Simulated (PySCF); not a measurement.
# One shape, several levels: CH3ClF2Si (SMILES FC(F)[SiH2]Cl)

We compute a comparison of 5 runs (HF/STO-3G, HF/3-21G, HF/def2-SVP, B3LYP/6-31G*, r2SCAN/pcseg-1) of CH3ClF2Si. The job is set up through a Python script.

The calculation is run with PySCF 2.14.0.

## Step 1: Starting point

CH3ClF2Si: 8 atoms, total charge 0, spin state singlet. As SMILES, `FC(F)[SiH2]Cl`. The coordinates come from a GFN2-xTB relaxation. This is one conformer, not always the lowest.

Bond lengths: F1–C2 1.363 Å, C2–F3 1.362 Å, C2–Si4 1.944 Å, Si4–Cl5 1.998 Å, C2–H6 1.100 Å, Si4–H7 1.456 Å, Si4–H8 1.457 Å. Some angles: F1–C2–F3 105.9°, F1–C2–Si4 110.5°, F3–C2–Si4 110.6°, C2–Si4–Cl5 106.4°, F1–C2–H6 106.7°, F3–C2–H6 106.7°, Si4–C2–H6 115.9°, C2–Si4–H7 106.6°, C2–Si4–H8 105.9°, Cl5–Si4–H7 111.8°.

## Step 2: Energy and gradient at HF/STO-3G (run 1)

The input, run.py:

```python
from pyscf import gto

mol = gto.M(
    atom='''
F      0.023773    -1.087802     3.425280
C      1.225450    -0.163064     1.343935
F      3.102760    -1.839970     0.807839
Si    -1.113105     0.104615    -1.477652
Cl    -3.203502     3.184434    -0.842043
H      2.152530     1.603848     1.926614
H     -2.637869    -2.184958    -1.455902
H      0.449963     0.382877    -3.728071
''',
    charge=0,
    verbose=4,
    max_memory=1860,
    unit='bohr',
    basis='sto-3g',
    spin=0,
)

mf = mol.RHF()
mf.conv_tol = 1e-10
mf.kernel()
if not mf.converged:
    mf = mf.newton().run(mf.mo_coeff, mf.mo_occ)

energy = mf.e_tot
print(f'total energy: {energy:.8f} hartree')
grad = mf.nuc_grad_method().kernel()
dip = mf.dip_moment()
pop, q = mf.mulliken_pop()
```

The run is started by

```
$ OMP_NUM_THREADS=1 python run.py
```

Log:

```text
PySCF version 2.14.0

[... 60 lines left out ...]
converged SCF energy = -975.457894259836
total energy: -975.45789426 hartree
[... 11 lines left out ...]
Dipole moment(X, Y, Z, Debye):  0.69722, -0.97167, -1.57886
[... 6 lines left out ...]
pop of  1 C 1s            1.99313
pop of  1 C 2s            1.22764
pop of  1 C 2px           0.89138
pop of  1 C 2py           0.90252
pop of  1 C 2pz           0.92472
pop of  2 F 1s            1.99908
pop of  2 F 2s            1.94349
pop of  2 F 2px           1.60669
pop of  2 F 2py           1.67883
pop of  2 F 2pz           1.93844
pop of  3 Si 1s           1.99961
pop of  3 Si 2s           1.98709
pop of  3 Si 3s           1.17601
pop of  3 Si 2px          1.96380
pop of  3 Si 2py          1.96210
pop of  3 Si 2pz          1.96557
pop of  3 Si 3px          0.70737
pop of  3 Si 3py          0.65115
pop of  3 Si 3pz          0.76717
pop of  4 Cl 1s           1.99997
pop of  4 Cl 2s           1.99894
pop of  4 Cl 3s           1.98266
pop of  4 Cl 2px          1.99687
pop of  4 Cl 2py          1.99362
pop of  4 Cl 2pz          1.99920
pop of  4 Cl 3px          1.82046
pop of  4 Cl 3py          1.62881
pop of  4 Cl 3pz          1.95512
pop of  5 H 1s            0.94433
pop of  6 H 1s            1.11241
pop of  7 H 1s            1.11680
 ** Mulliken atomic charges  **
charge of    0F =     -0.16503
charge of    1C =      0.06062
charge of    2F =     -0.16652
charge of    3Si =      0.82012
charge of    4Cl =     -0.37565
charge of    5H =      0.05567
charge of    6H =     -0.11241
charge of    7H =     -0.11680
```

It took 2.2 s on 1 thread of Intel Xeon at 2.70GHz, shared host; peak memory 0.12 GiB.

## Step 3: Energy and gradient at HF/3-21G (run 2)

The input, run.py:

```python
from pyscf import gto

molecule = gto.M(
    atom='''
F        0.012580      -0.575640       1.812580
C        0.648480      -0.086290       0.711180
F        1.641910      -0.973670       0.427490
Si      -0.589030       0.055360      -0.781940
Cl      -1.695220       1.685130      -0.445590
H        1.139070       0.848720       1.019520
H       -1.395900      -1.156230      -0.770430
H        0.238110       0.202610      -1.972810
''',
    verbose=3,
    basis='3-21g',
    charge=0,
    max_memory=1860,
    spin=0,
)

calc0 = molecule.RHF()
calc0.conv_tol = 1e-10
calc0.kernel()
if not calc0.converged:
    calc0 = calc0.newton().run(calc0.mo_coeff, calc0.mo_occ)

e_tot = calc0.e_tot
print('E = %.10f Eh' % e_tot)
grad = calc0.nuc_grad_method().kernel()
dip = calc0.dip_moment()
pop, q = calc0.mulliken_pop()
```

The run is started by

```
$ OMP_NUM_THREADS=1 python run.py
```

Log:

```text
converged SCF energy = -981.907103285569
E = -981.9071032856 Eh
--------------- RHF gradients ---------------
         x                y                z
0 F     0.0199477673     0.0058088466    -0.0150880542
1 C    -0.0108818776    -0.0320503768    -0.0056491634
2 F    -0.0141456770     0.0162365777     0.0163221328
3 Si    -0.0498831602     0.0576769952    -0.0042131914
4 Cl     0.0409584189    -0.0570406986    -0.0090439894
5 H     0.0095306844     0.0078721395     0.0086291524
6 H     0.0048665346     0.0037475983     0.0017589507
7 H    -0.0003926904    -0.0022510818     0.0072841627
----------------------------------------------
Dipole moment(X, Y, Z, Debye):  0.47912,  0.10252, -1.91707
 ** Mulliken pop  **
pop of  0 F 1s            1.98523
pop of  0 F 2s            0.44469
pop of  0 F 3s            1.55969
pop of  0 F 2px           0.84858
pop of  0 F 2py           0.86599
pop of  0 F 2pz           0.74517
pop of  0 F 3px           1.00047
pop of  0 F 3py           1.01512
pop of  0 F 3pz           0.93444
pop of  1 C 1s            1.98696
pop of  1 C 2s            0.37805
pop of  1 C 3s            0.96064
pop of  1 C 2px           0.46976
pop of  1 C 2py           0.49615
pop of  1 C 2pz           0.47951
pop of  1 C 3px           0.33841
pop of  1 C 3py           0.35360
pop of  1 C 3pz           0.37309
pop of  2 F 1s            1.98521
pop of  2 F 2s            0.44455
pop of  2 F 3s            1.55891
pop of  2 F 2px           0.77486
pop of  2 F 2py           0.79764
pop of  2 F 2pz           0.88764
pop of  2 F 3px           0.95587
pop of  2 F 3py           0.96711
pop of  2 F 3pz           1.03047
pop of  3 Si 1s           1.99862
pop of  3 Si 2s           1.97306
pop of  3 Si 3s           0.76933
pop of  3 Si 4s           0.32344
pop of  3 Si 2px          1.95667
pop of  3 Si 2py          1.95611
pop of  3 Si 2pz          1.95736
pop of  3 Si 3px          0.53997
pop of  3 Si 3py          0.52370
pop of  3 Si 3pz          0.56392
pop of  3 Si 4px          0.09591
pop of  3 Si 4py          0.05462
pop of  3 Si 4pz          0.10224
pop of  4 Cl 1s           1.99859
pop of  4 Cl 2s           1.95882
pop of  4 Cl 3s           1.10811
pop of  4 Cl 4s           0.95615
pop of  4 Cl 2px          1.96894
pop of  4 Cl 2py          1.96667
pop of  4 Cl 2pz          1.97056
pop of  4 Cl 3px          1.02703
pop of  4 Cl 3py          0.96419
pop of  4 Cl 3pz          1.06835
pop of  4 Cl 4px          0.82536
pop of  4 Cl 4py          0.74647
pop of  4 Cl 4pz          0.88839
pop of  5 H 1s            0.49272
pop of  5 H 2s            0.29885
pop of  6 H 1s            0.43286
pop of  6 H 2s            0.71429
pop of  7 H 1s            0.43348
pop of  7 H 2s            0.72742
 ** Mulliken atomic charges  **
charge of    0F =     -0.39937
charge of    1C =      0.16383
charge of    2F =     -0.40226
charge of    3Si =      1.18506
charge of    4Cl =     -0.44764
charge of    5H =      0.20843
charge of    6H =     -0.14715
charge of    7H =     -0.16090
```

Wall time 4.2 s (1 thread of Intel Xeon at 2.70GHz, shared host); peak memory 0.13 GiB.

## Step 4: Energy and forces at HF/def2-SVP (run 3)

The input, input.py:

```python
from pyscf import gto

mol = gto.Mole()
mol.atom = '''
F      0.023773    -1.087802     3.425280
C      1.225450    -0.163064     1.343935
F      3.102760    -1.839970     0.807839
Si    -1.113105     0.104615    -1.477652
Cl    -3.203502     3.184434    -0.842043
H      2.152530     1.603848     1.926614
H     -2.637869    -2.184958    -1.455902
H      0.449963     0.382877    -3.728071
'''
mol.basis = 'def2-svp'
mol.max_memory = 1860
mol.verbose = 3
mol.unit = 'bohr'
mol.build()

myscf = mol.RHF()
myscf.conv_tol = 1e-10
myscf.kernel()
if not myscf.converged:
    myscf = myscf.newton().run(myscf.mo_coeff, myscf.mo_occ)

e_final = myscf.e_tot
print(f'total energy: {e_final:.8f} hartree')
grad = myscf.nuc_grad_method().kernel()
dip = myscf.dip_moment()
pop, q = myscf.mulliken_pop()
```

The run is started by

```
$ OMP_NUM_THREADS=1 python input.py
```

Log:

```text
converged SCF energy = -986.52843813605
total energy: -986.52843814 hartree
--------------- RHF gradients ---------------
         x                y                z
0 F    -0.0029952353    -0.0067035927     0.0128292072
1 C    -0.0068414914     0.0087519357    -0.0132983906
2 F     0.0111884121    -0.0082573741     0.0022883188
3 Si    -0.0286715036     0.0224890690    -0.0136392669
4 Cl     0.0175830356    -0.0235653828    -0.0028005125
5 H     0.0051385222     0.0047465293     0.0047193922
6 H     0.0046078497     0.0038258727     0.0030777155
7 H    -0.0000095893    -0.0012870570     0.0068235363
----------------------------------------------
Dipole moment(X, Y, Z, Debye): -0.26092,  0.97123, -1.70289
 ** Mulliken pop  **
pop of  0 F 1s            1.99139
pop of  0 F 2s            1.12189
pop of  0 F 3s            0.81983
pop of  0 F 2px           1.14745
pop of  0 F 2py           1.16100
pop of  0 F 2pz           1.02728
pop of  0 F 3px           0.71201
pop of  0 F 3py           0.72656
pop of  0 F 3pz           0.64404
pop of  0 F 3dxy          0.00085
pop of  0 F 3dyz          0.00193
pop of  0 F 3dz^2         0.00238
pop of  0 F 3dxz          0.00266
pop of  0 F 3dx2-y2       0.00047
pop of  1 C 1s            1.98947
pop of  1 C 2s            0.90029
pop of  1 C 3s            0.22897
pop of  1 C 2px           0.59901
pop of  1 C 2py           0.61081
pop of  1 C 2pz           0.62028
pop of  1 C 3px           0.17702
pop of  1 C 3py           0.17370
pop of  1 C 3pz           0.19642
pop of  1 C 3dxy          0.02991
pop of  1 C 3dyz          0.01855
pop of  1 C 3dz^2         0.02351
pop of  1 C 3dxz          0.02786
pop of  1 C 3dx2-y2       0.01695
pop of  2 F 1s            1.99139
pop of  2 F 2s            1.12161
pop of  2 F 3s            0.81950
pop of  2 F 2px           1.06115
pop of  2 F 2py           1.08631
pop of  2 F 2pz           1.18880
pop of  2 F 3px           0.66472
pop of  2 F 3py           0.67873
pop of  2 F 3pz           0.74064
pop of  2 F 3dxy          0.00360
pop of  2 F 3dyz          0.00092
pop of  2 F 3dz^2         0.00115
pop of  2 F 3dxz          0.00109
pop of  2 F 3dx2-y2       0.00153
pop of  3 Si 1s           1.99940
pop of  3 Si 2s           1.99052
pop of  3 Si 3s           0.98383
pop of  3 Si 4s           0.03198
pop of  3 Si 2px          1.98056
pop of  3 Si 2py          1.98007
pop of  3 Si 2pz          1.98102
pop of  3 Si 3px          0.41372
pop of  3 Si 3py          0.38946
pop of  3 Si 3pz          0.43790
pop of  3 Si 4px          0.23909
pop of  3 Si 4py          0.20828
pop of  3 Si 4pz          0.23063
pop of  3 Si 3dxy         0.08053
pop of  3 Si 3dyz         0.02422
pop of  3 Si 3dz^2        0.05383
pop of  3 Si 3dxz         0.09557
pop of  3 Si 3dx2-y2      0.05000
pop of  4 Cl 1s           1.99946
pop of  4 Cl 2s           1.99146
pop of  4 Cl 3s           1.19954
pop of  4 Cl 4s           0.75341
pop of  4 Cl 2px          1.98084
pop of  4 Cl 2py          1.97965
pop of  4 Cl 2pz          1.98165
pop of  4 Cl 3px          0.70890
pop of  4 Cl 3py          0.66816
pop of  4 Cl 3pz          0.73551
pop of  4 Cl 4px          1.10538
pop of  4 Cl 4py          1.00090
pop of  4 Cl 4pz          1.17777
pop of  4 Cl 3dxy         0.00998
pop of  4 Cl 3dyz         0.00342
pop of  4 Cl 3dz^2        0.00350
pop of  4 Cl 3dxz         0.00176
pop of  4 Cl 3dx2-y2      0.00496
pop of  5 H 1s            0.77724
pop of  5 H 2s            0.15690
pop of  5 H 2px           0.00531
pop of  5 H 2py           0.01434
pop of  5 H 2pz           0.00361
pop of  6 H 1s            0.75444
pop of  6 H 2s            0.34452
pop of  6 H 2px           0.00370
pop of  6 H 2py           0.00810
pop of  6 H 2pz           0.00068
pop of  7 H 1s            0.75656
pop of  7 H 2s            0.35184
pop of  7 H 2px           0.00408
pop of  7 H 2py           0.00055
pop of  7 H 2pz           0.00763
 ** Mulliken atomic charges  **
charge of    0F =     -0.35974
charge of    1C =      0.38725
charge of    2F =     -0.36112
charge of    3Si =      0.82938
charge of    4Cl =     -0.30627
charge of    5H =      0.04260
charge of    6H =     -0.11144
charge of    7H =     -0.12066
```

Wall time 7.5 s (1 thread of Intel Xeon at 2.70GHz, shared host); peak memory 0.19 GiB.

Run 4 isn't shown in full; the table further down has it.

## Step 5: Energy and gradient at r2SCAN/pcseg-1 (run 5)

The input, calc.py:

```python
import pyscf.grad
from pyscf import gto, dft

mol = gto.M(
    atom='''
F        0.012580      -0.575640       1.812580
C        0.648480      -0.086290       0.711180
F        1.641910      -0.973670       0.427490
Si      -0.589030       0.055360      -0.781940
Cl      -1.695220       1.685130      -0.445590
H        1.139070       0.848720       1.019520
H       -1.395900      -1.156230      -0.770430
H        0.238110       0.202610      -1.972810
''',
    max_memory=1860,
    verbose=3,
    basis='pcseg-1',
)

myscf = dft.RKS(mol)
myscf.xc = 'r2scan'
myscf.grids.level = 5
myscf.conv_tol = 1e-10
myscf.kernel()
if not myscf.converged:
    myscf = myscf.newton().run(myscf.mo_coeff, myscf.mo_occ)

e_tot = myscf.e_tot
print('E = %.10f Eh' % e_tot)
grad = myscf.Gradients().kernel()
myscf.analyze()
```

The run is started by

```
$ OMP_NUM_THREADS=1 python calc.py
```

Log:

```text
converged SCF energy = -989.068758029313
[... 14 lines left out ...]
MO #5   energy= -10.1891003310295  occ= 2
[... 7 lines left out ...]
MO #13  energy= -3.60006703603912  occ= 2
[... 7 lines left out ...]
MO #21  energy= -0.461453280275816 occ= 2
[... 7 lines left out ...]
MO #29  energy= -0.27649815510438  occ= 2
[... 7 lines left out ...]
MO #37  energy= 0.16160058085643   occ= 0
[... 7 lines left out ...]
MO #45  energy= 0.423032588281974  occ= 0
[... 7 lines left out ...]
MO #53  energy= 0.673961317614049  occ= 0
[... 7 lines left out ...]
MO #61  energy= 1.01775928675841   occ= 0
[... 7 lines left out ...]
MO #69  energy= 1.51816439307168   occ= 0
[... 7 lines left out ...]
MO #77  energy= 2.03823314487053   occ= 0
[... 7 lines left out ...]
MO #85  energy= 2.49542256259676   occ= 0
[... 7 lines left out ...]
MO #93  energy= 3.34318222656858   occ= 0
[... 9 lines left out ...]
Dipole moment(X, Y, Z, Debye):  0.04933,  0.59294, -1.39918
```

It took 64 s on 1 thread of Intel Xeon at 2.70GHz, shared host; peak memory 0.92 GiB.

## Step 6: Overview of the runs

```tsv
run	level	Cartesian functions	integration grid	energy (Eh)	dipole moment (D)	HOMO energy (eV)	LUMO energy (eV)	wall time
1	HF/STO-3G	no	–	-975.457894	1.98	-9.31	9.42	2.2 s
2	HF/3-21G	no	–	-981.907103	1.98	-12.24	3.07	4.2 s
3	HF/def2-SVP	no	–	-986.528438	1.98	-12.28	3.74	7.5 s
4	B3LYP/6-31G* (Cartesian functions)	yes	5	-989.305186	1.30	-8.11	-0.21	35 s
5	r2SCAN/pcseg-1	no	5	-989.068758	1.52	-7.52	-0.69	64 s
```

## Step 7: Outcome

| quantity | value |
| --- | --- |
| run 5: total energy | -989.06876 Eh |
| run 5: dipole moment | 1.52 D |
| run 5: HOMO energy | -7.52 eV |
| run 5: LUMO energy | -0.69 eV |
| run 5: HOMO–LUMO gap | 6.83 eV |
| run 5: largest force on an atom | 1.673 eV/Å |

**Reading.** The dipole moment (its size) runs from 1.30 D (B3LYP/6-31G*) to 1.98 D (HF/STO-3G). The two ends differ in method and basis. The HOMO–LUMO gap runs from 6.83 eV (r2SCAN/pcseg-1) to 18.73 eV (HF/STO-3G). Totals of different functionals can't be ranked against each other. In run 1 the basis is minimal, so the values are rough. All runs together took 1.9 min, the longest 64 s.
